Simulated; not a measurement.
**Monolayer of MoTe2, 75 atoms**

Wanted: energy, pressure and frontier levels of the defect-free cell (PBEsol, HSE06 and r²SCAN).

All numbers are computed with an electronic-structure code (PAW, plane waves).

## 1. The starting cell

75 atoms (25 Mo, 50 Te); a = 17.455 Å, b = 17.455 Å, c = 18.000 Å, α = 90.00°, β = 90.00°, γ = 120.00°.

Plan of the steps: (2) PBEsol single point at the Γ point alone, on 1 × data-centre GPU with 8 threads; (3) HSE06 single point at the Γ point alone, on 1 × data-centre GPU with 8 threads; (4) r²SCAN single point at the Γ point alone, on 1 × data-centre GPU with 8 threads.

## 2. PBEsol on the given atoms

Contents of in.yaml:

```yaml
crystal:
  lattice:
    - [17.454595, 0.000000, 0.000000]
    - [-8.727298, 15.116123, 0.000000]
    - [0.000000, 0.000000, 18.000000]
  atoms:
    - { symbol: Mo, position: [0.066667, 0.133333, 0.500000] }
    - { symbol: Mo, position: [0.066667, 0.333333, 0.500000] }
    - { symbol: Mo, position: [0.066667, 0.533333, 0.500000] }
    - { symbol: Mo, position: [0.066667, 0.733333, 0.500000] }
    - { symbol: Mo, position: [0.066667, 0.933333, 0.500000] }
    - { symbol: Mo, position: [0.266667, 0.133333, 0.500000] }
    - { symbol: Mo, position: [0.266667, 0.333333, 0.500000] }
    - { symbol: Mo, position: [0.266667, 0.533333, 0.500000] }
    - { symbol: Mo, position: [0.266667, 0.733333, 0.500000] }
    - { symbol: Mo, position: [0.266667, 0.933333, 0.500000] }
    - { symbol: Mo, position: [0.466667, 0.133333, 0.500000] }
    - { symbol: Mo, position: [0.466667, 0.333333, 0.500000] }
    - { symbol: Mo, position: [0.466667, 0.533333, 0.500000] }
    - { symbol: Mo, position: [0.466667, 0.733333, 0.500000] }
    - { symbol: Mo, position: [0.466667, 0.933333, 0.500000] }
    - { symbol: Mo, position: [0.666667, 0.133333, 0.500000] }
    - { symbol: Mo, position: [0.666667, 0.333333, 0.500000] }
    - { symbol: Mo, position: [0.666667, 0.533333, 0.500000] }
    - { symbol: Mo, position: [0.666667, 0.733333, 0.500000] }
    - { symbol: Mo, position: [0.666667, 0.933333, 0.500000] }
    - { symbol: Mo, position: [0.866667, 0.133333, 0.500000] }
    - { symbol: Mo, position: [0.866667, 0.333333, 0.500000] }
    - { symbol: Mo, position: [0.866667, 0.533333, 0.500000] }
    - { symbol: Mo, position: [0.866667, 0.733333, 0.500000] }
    - { symbol: Mo, position: [0.866667, 0.933333, 0.500000] }
    - { symbol: Te, position: [0.133333, 0.066667, 0.600186] }
    - { symbol: Te, position: [0.133333, 0.266667, 0.600186] }
    - { symbol: Te, position: [0.133333, 0.466667, 0.600186] }
    - { symbol: Te, position: [0.133333, 0.666667, 0.600186] }
    - { symbol: Te, position: [0.133333, 0.866667, 0.600186] }
    - { symbol: Te, position: [0.333333, 0.066667, 0.600186] }
    - { symbol: Te, position: [0.333333, 0.266667, 0.600186] }
    - { symbol: Te, position: [0.333333, 0.466667, 0.600186] }
    - { symbol: Te, position: [0.333333, 0.666667, 0.600186] }
    - { symbol: Te, position: [0.333333, 0.866667, 0.600186] }
    - { symbol: Te, position: [0.533333, 0.066667, 0.600186] }
    - { symbol: Te, position: [0.533333, 0.266667, 0.600186] }
    - { symbol: Te, position: [0.533333, 0.466667, 0.600186] }
    - { symbol: Te, position: [0.533333, 0.666667, 0.600186] }
    - { symbol: Te, position: [0.533333, 0.866667, 0.600186] }
    - { symbol: Te, position: [0.733333, 0.066667, 0.600186] }
    - { symbol: Te, position: [0.733333, 0.266667, 0.600186] }
    - { symbol: Te, position: [0.733333, 0.466667, 0.600186] }
    - { symbol: Te, position: [0.733333, 0.666667, 0.600186] }
    - { symbol: Te, position: [0.733333, 0.866667, 0.600186] }
    - { symbol: Te, position: [0.933333, 0.066667, 0.600186] }
    - { symbol: Te, position: [0.933333, 0.266667, 0.600186] }
    - { symbol: Te, position: [0.933333, 0.466667, 0.600186] }
    - { symbol: Te, position: [0.933333, 0.666667, 0.600186] }
    - { symbol: Te, position: [0.933333, 0.866667, 0.600186] }
    - { symbol: Te, position: [0.133333, 0.066667, 0.399814] }
    - { symbol: Te, position: [0.133333, 0.266667, 0.399814] }
    - { symbol: Te, position: [0.133333, 0.466667, 0.399814] }
    - { symbol: Te, position: [0.133333, 0.666667, 0.399814] }
    - { symbol: Te, position: [0.133333, 0.866667, 0.399814] }
    - { symbol: Te, position: [0.333333, 0.066667, 0.399814] }
    - { symbol: Te, position: [0.333333, 0.266667, 0.399814] }
    - { symbol: Te, position: [0.333333, 0.466667, 0.399814] }
    - { symbol: Te, position: [0.333333, 0.666667, 0.399814] }
    - { symbol: Te, position: [0.333333, 0.866667, 0.399814] }
    - { symbol: Te, position: [0.533333, 0.066667, 0.399814] }
    - { symbol: Te, position: [0.533333, 0.266667, 0.399814] }
    - { symbol: Te, position: [0.533333, 0.466667, 0.399814] }
    - { symbol: Te, position: [0.533333, 0.666667, 0.399814] }
    - { symbol: Te, position: [0.533333, 0.866667, 0.399814] }
    - { symbol: Te, position: [0.733333, 0.066667, 0.399814] }
    - { symbol: Te, position: [0.733333, 0.266667, 0.399814] }
    - { symbol: Te, position: [0.733333, 0.466667, 0.399814] }
    - { symbol: Te, position: [0.733333, 0.666667, 0.399814] }
    - { symbol: Te, position: [0.733333, 0.866667, 0.399814] }
    - { symbol: Te, position: [0.933333, 0.066667, 0.399814] }
    - { symbol: Te, position: [0.933333, 0.266667, 0.399814] }
    - { symbol: Te, position: [0.933333, 0.466667, 0.399814] }
    - { symbol: Te, position: [0.933333, 0.666667, 0.399814] }
    - { symbol: Te, position: [0.933333, 0.866667, 0.399814] }
kpoints:
  mp_grid: { grid: [1, 1, 1] }
hamiltonian:
  xc: pbesol
scf:
  occupations: { method: fermi_dirac, width: 0.01 }
output:
  forces: true
  eigenvalues: true
  stress: true
  populations: true
  eigenstates: { kpoints: [[0, 0, 0]], e_range: [-6.0, 6.0], localisation: true }
```

The log of the run:

```text
Pseudopotentials: kind: paw
Functional definition: PBEsol
  exchange = pbesol_x
  correlation = pbesol_c
Crystal: 75 atoms, lattice volume = 4749.224 Å³
Basis set: ecut = 420 eV, 92851 PW (Γ), exchange–correlation on 240×240×250 points (8 copies of the dense FFT grid, shifted against one another)
Bands: 690, of which v1, the nominal top of the filled ones, is band 575 counted from 1 (574 counted from 0)
Symmetry: 300 space group operations
Space group: P-6m2 (ITA 187), of the structure as read, at distance tolerance 1.7e-4 Å
k-points: 1
Non-local potential: Mo, projectors of the file, l = 0: 3, l = 1: 2, l = 2: 2, l = 3: 1
Non-local potential: Te, projectors of the file, l = 0: 2, l = 1: 2, l = 2: 2, l = 3: 2
PAW form: soft (Blöchl's): semilocal exchange-correlation on the pseudo side does not see the compensation charge
PAW frozen core: Mo, regenerated for the run's functional, and the local potential with it (the file was generated under x = pbe(κ = 0.804, μ = 0.2195149727645171), c = pbe(β = 0.06672455060314922))
PAW frozen core: Te, regenerated for the run's functional, and the local potential with it (the file was generated under x = pbe(κ = 0.804, μ = 0.2195149727645171), c = pbe(β = 0.06672455060314922))
PAW one-centre angular grid: Mo, 590 points (default); XC on 64 Gauss nodes
PAW one-centre angular grid: Te, 590 points (default); XC on 64 Gauss nodes
Initial density: superposition of atomic densities (neutral atoms: chi_scale 0, normalization atom), corrected by the library's trained network
Initial wavefunctions: pseudopotential atomic-orbital guess
Functional: x = pbesol(κ = 0.804, μ = 0.12345679012345678), c = pbesol(β = 0.046)
SCF iter   1: F=—  HF=-467531.673365 eV  |F-HF|=—  |Δ(HF+E_count)|=         —  Δρ=3.65e-3  dr2=3.61e-1  ethr=1.77e-3  ⟨swp⟩=8.0  Hψ=2857  notcnv=0  defer=7
preconditioner: auto → Resta (q_TF=auto, 2.154 Å⁻¹)  ε∞=3.5  [insulator: Δε(μ)=1.421 eV  Ē_g=7.160 eV  σ=0.010 eV  W_gap=1.00  n_scr=786 (ndim 8)  ℏωp=11.4 eV  f_vac=0.591  D(μ)=0.00/eV (n_scr^D=0)  ε∞_Penn≈3.5  vacuum switching on, ρ_ref=3.7e-3 e/Å³]
SCF iter   2: F=—  HF=-467531.693416 eV  |F-HF|=—  |Δ(HF+E_count)|=   2.01e-2  Δρ=1.88e-3  dr2=1.75e-1  ethr=3.14e-5  ⟨swp⟩=3.0  Hψ=1118  notcnv=0  defer=103
SCF iter   3: F=—  HF=-467531.737573 eV  |F-HF|=—  |Δ(HF+E_count)|=   4.42e-2  Δρ=1.31e-3  dr2=1.69e-1  ethr=1.53e-5  ⟨swp⟩=3.0  Hψ=780  notcnv=0  defer=103
SCF iter   4: F=—  HF=-467531.733541 eV  |F-HF|=—  |Δ(HF+E_count)|=   4.03e-3  Δρ=2.31e-4  dr2=2.85e-3  ethr=1.47e-5  ⟨swp⟩=2.0  Hψ=774  notcnv=0  defer=103
SCF iter   5: F=—  HF=-467531.726140 eV  |F-HF|=—  |Δ(HF+E_count)|=   7.40e-3  Δρ=7.24e-5  dr2=4.27e-4  ethr=2.48e-7  ⟨swp⟩=4.0  Hψ=1356  notcnv=0  defer=103
SCF iter   6: F=—  HF=-467531.726240 eV  |F-HF|=—  |Δ(HF+E_count)|=   1.01e-4  Δρ=2.66e-5  dr2=6.44e-5  ethr=3.71e-8  ⟨swp⟩=2.0  Hψ=762  notcnv=0  defer=103
SCF iter   7: F=—  HF=-467531.729691 eV  |F-HF|=—  |Δ(HF+E_count)|=   3.45e-3  Δρ=6.62e-6  dr2=2.88e-6  ethr=5.60e-9  ⟨swp⟩=2.0  Hψ=915  notcnv=0  defer=103
SCF iter   8: F=—  HF=-467531.729694 eV  |F-HF|=—  |Δ(HF+E_count)|=   2.43e-6  Δρ=1.43e-6  dr2=1.34e-7  ethr=2.51e-10  ⟨swp⟩=2.0  Hψ=812  notcnv=0  defer=103
SCF iter   9: F=-467531.729694 eV  HF=-467531.729694 eV  |F-HF|=6.75e-9  |Δ(HF+E_count)|=   1.90e-7  Δρ=4.11e-7  dr2=8.15e-9  ethr=8.70e-12  ⟨swp⟩=15.0  Hψ=3216  notcnv=0
SCF 1 converged in 9 iterations: F = -467531.729694 eV  dr2 = 8.15e-9
NSCF: frozen V_eff on 1 k-points
SCF converged after 9 iterations
Free energy (F): -467531.729694 eV
Harris-Foulkes:  -467531.729694 eV  (|F-HF|=6.75e-9)
Internal energy: -467531.729694 eV  (E = F + TS)
E sigma→0 (E₀):  -467531.729694 eV
Fermi energy:    2.372521 eV
--- Per-component energies (eV) ---
  E_band       = -26290.273687
  E_kinetic    = 20146.208010
  E_local      = -732483.260594  (includes V_loc(G=0)·N_el)
  E_nonlocal   = -11739.084879
  E_hartree    = 365709.328500
  E_xc         = -10754.192111
  E_vxc        = -10953.725078  (∫ρ·V_xc dr)
  E_paw        = -307859.360768  (= ΣΔE_a)
  E_vpaw       = -22679.030476  (= ΣTr[D̂ρ^β])
  E_aug_tail   = -0.007870  (compensation charges beyond the density's cutoff)
  E_ewald      = 209424.666776
  E_core_change = 23.973243  (= ΣΔE_core)
  E_smearing   = -0.000000  (= −TS)
  E_closure    = 0.000000  (closes the sum)
  Σ components = -467531.729694   (vs F -467531.729694, Δ=0.00e0)
--- Forces (eV/Å), atoms counted from 1 ---
  atom   1  Mo     0.00000000     0.00000000    -0.00000000
  atom   2  Mo     0.00000000    -0.00000000    -0.00000000
  atom   3  Mo     0.00000000     0.00000000     0.00000000
  atom   4  Mo     0.00000000     0.00000000     0.00000000
  atom   5  Mo     0.00000000    -0.00000000     0.00000000
  atom   6  Mo     0.00000000     0.00000000    -0.00000000
  atom   7  Mo     0.00000000     0.00000000    -0.00000000
  atom   8  Mo     0.00000000     0.00000000    -0.00000000
  atom   9  Mo     0.00000000     0.00000000    -0.00000000
  atom  10  Mo     0.00000000     0.00000000    -0.00000000
  atom  11  Mo     0.00000000     0.00000000    -0.00000000
  atom  12  Mo     0.00000000     0.00000000    -0.00000000
  atom  13  Mo     0.00000000     0.00000000     0.00000000
  atom  14  Mo     0.00000000     0.00000000    -0.00000000
  atom  15  Mo     0.00000000     0.00000000    -0.00000000
  atom  16  Mo     0.00000000    -0.00000000     0.00000000
  atom  17  Mo     0.00000000    -0.00000000     0.00000000
  atom  18  Mo     0.00000000     0.00000000     0.00000000
  atom  19  Mo     0.00000000    -0.00000000     0.00000000
  atom  20  Mo    -0.00000000     0.00000000    -0.00000000
  atom  21  Mo    -0.00000000    -0.00000000    -0.00000000
  atom  22  Mo     0.00000000     0.00000000    -0.00000000
  atom  23  Mo     0.00000000    -0.00000000     0.00000000
  atom  24  Mo     0.00000000     0.00000000     0.00000000
  atom  25  Mo     0.00000000    -0.00000000     0.00000000
  atom  26  Te     0.00000000     0.00000000    -0.00404348
  atom  27  Te     0.00000000     0.00000000    -0.00404348
  atom  28  Te     0.00000000     0.00000000    -0.00404348
  atom  29  Te     0.00000000     0.00000000    -0.00404348
  atom  30  Te     0.00000000     0.00000000    -0.00404348
  atom  31  Te     0.00000000     0.00000000    -0.00404348
  atom  32  Te     0.00000000     0.00000000    -0.00404348
  atom  33  Te     0.00000000     0.00000000    -0.00404348
  atom  34  Te     0.00000000     0.00000000    -0.00404348
  atom  35  Te     0.00000000     0.00000000    -0.00404348
  atom  36  Te     0.00000000     0.00000000    -0.00404348
  atom  37  Te     0.00000000     0.00000000    -0.00404348
  atom  38  Te     0.00000000     0.00000000    -0.00404348
  atom  39  Te     0.00000000     0.00000000    -0.00404348
  atom  40  Te     0.00000000     0.00000000    -0.00404348
  atom  41  Te     0.00000000     0.00000000    -0.00404348
  atom  42  Te     0.00000000     0.00000000    -0.00404348
  atom  43  Te     0.00000000     0.00000000    -0.00404348
  atom  44  Te     0.00000000     0.00000000    -0.00404348
  atom  45  Te     0.00000000     0.00000000    -0.00404348
  atom  46  Te     0.00000000     0.00000000    -0.00404348
  atom  47  Te     0.00000000     0.00000000    -0.00404348
  atom  48  Te     0.00000000     0.00000000    -0.00404348
  atom  49  Te     0.00000000     0.00000000    -0.00404348
  atom  50  Te     0.00000000     0.00000000    -0.00404348
  atom  51  Te     0.00000000     0.00000000     0.00404348
  atom  52  Te     0.00000000     0.00000000     0.00404348
  atom  53  Te     0.00000000     0.00000000     0.00404348
  atom  54  Te     0.00000000     0.00000000     0.00404348
  atom  55  Te     0.00000000     0.00000000     0.00404348
  atom  56  Te     0.00000000     0.00000000     0.00404348
  atom  57  Te     0.00000000     0.00000000     0.00404348
  atom  58  Te     0.00000000     0.00000000     0.00404348
  atom  59  Te     0.00000000     0.00000000     0.00404348
  atom  60  Te     0.00000000     0.00000000     0.00404348
  atom  61  Te     0.00000000     0.00000000     0.00404348
  atom  62  Te     0.00000000     0.00000000     0.00404348
  atom  63  Te     0.00000000     0.00000000     0.00404348
  atom  64  Te     0.00000000     0.00000000     0.00404348
  atom  65  Te     0.00000000     0.00000000     0.00404348
  atom  66  Te     0.00000000     0.00000000     0.00404348
  atom  67  Te     0.00000000     0.00000000     0.00404348
  atom  68  Te     0.00000000     0.00000000     0.00404348
  atom  69  Te     0.00000000     0.00000000     0.00404348
  atom  70  Te     0.00000000     0.00000000     0.00404348
  atom  71  Te     0.00000000     0.00000000     0.00404348
  atom  72  Te     0.00000000     0.00000000     0.00404348
  atom  73  Te     0.00000000     0.00000000     0.00404348
  atom  74  Te     0.00000000     0.00000000     0.00404348
  atom  75  Te     0.00000000     0.00000000     0.00404348
  max |Σ_I F_I| component: 6.94e-18 eV/Å
--- Stress (GPa, compression-positive) ---
        0.057880       0.000000       0.000000
        0.000000       0.057880      -0.000000
       -0.000000       0.000000      -0.012304
  P = ⅓ Tr σ = 0.0345 GPa (0.345 kbar)
--- Band table (eV) ---
  k-point 0: bands = [... 563 lower levels ..., "1.4774", "1.4774", "1.4774", "1.4774", "1.4774", "1.4774", "1.6688", "1.6688", "1.6688", "1.6688", "1.6688", "1.6688", "3.0762", "3.0762", "3.0762", "3.0762", "3.0762", "3.0762", "3.2499", "3.2499", "3.2499", "3.2499", "3.2499", "3.2499", ... 103 higher levels ...]
--- Löwdin populations: 75 sites ---
  site symbol       q [e]
     0     Mo     14.0668
     1     Mo     14.0668
     2     Mo     14.0668
     3     Mo     14.0668
     4     Mo     14.0668
     5     Mo     14.0668
     6     Mo     14.0668
     7     Mo     14.0668
     8     Mo     14.0668
     9     Mo     14.0668
    10     Mo     14.0668
    11     Mo     14.0668
    12     Mo     14.0668
    13     Mo     14.0668
    14     Mo     14.0668
    15     Mo     14.0668
    16     Mo     14.0668
    17     Mo     14.0668
    18     Mo     14.0668
    19     Mo     14.0668
    20     Mo     14.0668
    21     Mo     14.0668
    22     Mo     14.0668
    23     Mo     14.0668
    24     Mo     14.0668
    25     Te     15.8662
    26     Te     15.8662
    27     Te     15.8662
    28     Te     15.8662
    29     Te     15.8662
    30     Te     15.8662
    31     Te     15.8662
    32     Te     15.8662
    33     Te     15.8662
    34     Te     15.8662
    35     Te     15.8662
    36     Te     15.8662
    37     Te     15.8662
    38     Te     15.8662
    39     Te     15.8662
    40     Te     15.8662
    41     Te     15.8662
    42     Te     15.8662
    43     Te     15.8662
    44     Te     15.8662
    45     Te     15.8662
    46     Te     15.8662
    47     Te     15.8662
    48     Te     15.8662
    49     Te     15.8662
    50     Te     15.8662
    51     Te     15.8662
    52     Te     15.8662
    53     Te     15.8662
    54     Te     15.8662
    55     Te     15.8662
    56     Te     15.8662
    57     Te     15.8662
    58     Te     15.8662
    59     Te     15.8662
    60     Te     15.8662
    61     Te     15.8662
    62     Te     15.8662
    63     Te     15.8662
    64     Te     15.8662
    65     Te     15.8662
    66     Te     15.8662
    67     Te     15.8662
    68     Te     15.8662
    69     Te     15.8662
    70     Te     15.8662
    71     Te     15.8662
    72     Te     15.8662
    73     Te     15.8662
    74     Te     15.8662
  spilling = 0.004367 (of n_electrons = 1150.000000)
```

Run time: 11 s. Hardware: 1 × data-centre GPU with 8 threads, shared host; peak host memory 4.4 GiB.

At the Γ point alone the filled levels end at 1.669 eV and the empty ones begin at 3.076 eV, a spacing of 1.41 eV.

The states next to the gap (eigenstates.tsv), from the top filled level:

| level (eV) | spin | filling | atoms sharing it | main element | its share | largest atom |
| --- | --- | --- | --- | --- | --- | --- |
| 0.00 | both | 2.00 | 33.9 | Mo | 0.71 | – |
| 0.00 | both | 2.00 | 34.8 | Mo | 0.71 | – |
| 0.00 | both | 2.00 | 35.0 | Mo | 0.71 | – |
| 0.00 | both | 2.00 | 35.6 | Mo | 0.71 | – |
| 0.00 | both | 2.00 | 36.2 | Mo | 0.71 | – |
| 0.00 | both | 2.00 | 37.4 | Mo | 0.71 | – |
| 1.41 | both | 0.00 | 44.2 | Mo | 0.59 | – |
| 1.41 | both | 0.00 | 46.3 | Mo | 0.59 | – |

Planar mean of the electrostatic potential energy along c, from the vacuum level:

z (Å), v (eV) and a bar:
```
     0.00       0.00 ##############################
     0.29       0.00 ##############################
     0.58       0.00 ##############################
     0.86       0.00 ##############################
     1.15       0.00 ##############################
     1.58       0.00 ##############################
     1.87       0.00 ##############################
     2.16       0.00 ##############################
     2.45       0.00 ##############################
     2.74       0.00 ##############################
     3.02       0.00 ##############################
     3.31       0.00 ##############################
     3.60       0.00 ##############################
     3.89      -0.01 ##############################
     4.18      -0.01 ##############################
     4.61      -0.05 ##############################
     4.90      -0.10 ##############################
     5.18      -0.23 ##############################
     5.47      -0.53 #############################
     5.76      -1.20 ############################
     6.05      -2.71 ##########################
     6.34      -6.15 ####################
     6.62      -8.27 #################
     6.91      -6.38 ####################
     7.20      -4.60 #######################
     7.63      -8.38 #################
     7.92      -9.81 ###############
     8.21     -10.04 ##############
     8.50     -13.91 ########
     8.78     -18.25 ##
     9.07     -19.31 
     9.36     -16.32 #####
     9.65     -11.55 ############
     9.94      -9.69 ###############
    10.22      -9.49 ###############
    10.66      -5.25 ######################
    10.94      -5.09 ######################
    11.23      -7.68 ##################
    11.52      -7.72 ##################
    11.81      -4.20 #######################
    12.10      -1.80 ###########################
    12.38      -0.80 #############################
    12.67      -0.35 #############################
    12.96      -0.16 ##############################
    13.25      -0.07 ##############################
    13.68      -0.02 ##############################
    13.97      -0.01 ##############################
    14.26       0.00 ##############################
    14.54       0.00 ##############################
    14.83       0.00 ##############################
    15.12       0.00 ##############################
    15.41       0.00 ##############################
    15.70       0.00 ##############################
    15.98       0.00 ##############################
    16.27       0.00 ##############################
    16.70       0.00 ##############################
    16.99       0.00 ##############################
    17.28       0.00 ##############################
    17.57       0.00 ##############################
    17.86       0.00 ##############################
```

The top filled level lies 5.07 eV and the lowest empty level 3.67 eV below the vacuum level.

[end of part 1 of 3]
